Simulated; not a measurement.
# GaTe3W: one candidate of a structure search, part 3 of 3

Where does this trial cell of GaTe3W go when cell and atoms are let free?

DFT PBE, scalar-relativistic, plane waves, PAW. The steps go on from the part before.

## (5) Variant: xc_grid 2, hubbard.sites [{species: W, l: d, u_eff: 2.0}], hubbard.double_counting fll

input.yaml reads:

```yaml
crystal:
  lattice:
    - [5.160198055, 0.0, 0.0]
    - [0.0, 5.160198055, 0.0]
    - [0.0, 0.0, 5.160198055]
  atoms:
    - { symbol: Ga, position: [0.5, 0.5, 0.5] }
    - { symbol: Te, position: [0.5, 0.5, 0.0] }
    - { symbol: Te, position: [0.0, 0.5, 0.5] }
    - { symbol: Te, position: [0.5, 0.0, 0.5] }
    - { symbol: W, position: [0.0, 0.0, 0.0] }
basis:
  ecutwfc: 420
  xc_grid: 2
kpoints:
  mp_grid: { grid: [8, 8, 8] }
hamiltonian:
  xc: pbe
  hubbard: { sites: [{ species: W, l: d, u_eff: 2.0 }], double_counting: fll }
scf:
  occupations: { method: gaussian, width: 0.1 }
output:
  forces: true
  eigenvalues: true
  stress: true
```

The run is started by

```sh
> dft run input.yaml --threads 1 --pin off --max-ram 2560MiB --backend cpu --events-out ev --progress --plain --runs-dir out
```

Standard output, shortened:

```text
Warning: RAYON_NUM_THREADS=1 ignored (pool sized by the plan → 1); use --threads N
Ga: projections on atomic orbitals take those of the free atom [Ar] 3d10 4s2 4p1, of charge +0.00 (hamiltonian.pseudopotentials.projection_atoms); the dataset's partial waves leave at most 1.1e-6 of an orbital's norm unspanned inside its sphere
[...]
  atom   2  Te     0.00000000    -0.00000000     0.00000000
  atom   3  Te     0.00000000     0.00000000     0.00000000
  atom   4  Te     0.00000000    -0.00000000     0.00000000
  atom   5  W     -0.00000000     0.00000000     0.00000000
[...]
--- Stress (GPa, compression-positive) ---
        1.326925       0.000000      -0.000000
       -0.000000       1.326925       0.000000
        0.000000       0.000000       1.326925
  P = ⅓ Tr σ = 1.3269 GPa (13.269 kbar)
--- Band table (eV; the first three rows and the last of 35) ---
[...]
Occupation matrices written to <dir>
```

It took 24 s on 1 thread of Arm Neoverse V1, shared host; peak memory 0.62 GiB.

| run | ending | energy change | pressure (GPa) | gap (eV) | force (eV/Å) | cycles | time |
| --- | --- | --- | --- | --- | --- | --- | --- |
| step 4 | converged | 0 | 0.0 | 0.00 | 0.00 | - | 59 s |
| variant | converged | +445.5 meV/atom (Hubbard term changed: no physical gain or loss) | 1.3 | 0.00 | 0.00 | 17 | 24 s |

Changing the Hubbard U and double counting of the Hubbard term moves the energy by +445.5 meV/atom, and the pressure goes from 0.0 to 1.3 GPa. The U term adds an energy of its own, so the shift says nothing about which run is better.

## (6) What came out

This closing draws on all 3 parts. Changes of volume or cell count from the first structure of part 1.

| quantity | value |
| --- | --- |
| symmetry at the end (tolerance 0.05 Å) | space group Pm-3m (No. 221) |
| conventional cell | a = 5.160 Å, b = 5.160 Å, c = 5.160 Å, α = 90.00°, β = 90.00°, γ = 90.00° |
| volume | 27.48 Å³/atom |
| energy over the elements | +1.51 eV/atom |
| gap on the mesh | none (metal) |

In words: The space group Pm-3m (No. 221) is kept, and the volume per atom grows by 14.5 % from the first guess. The formation energy is positive, so the separate elements lie lower. No finished test with a distortion of lower symmetry is shown, so the end may be a saddle point. Spin-orbit coupling is left out for Te, W.
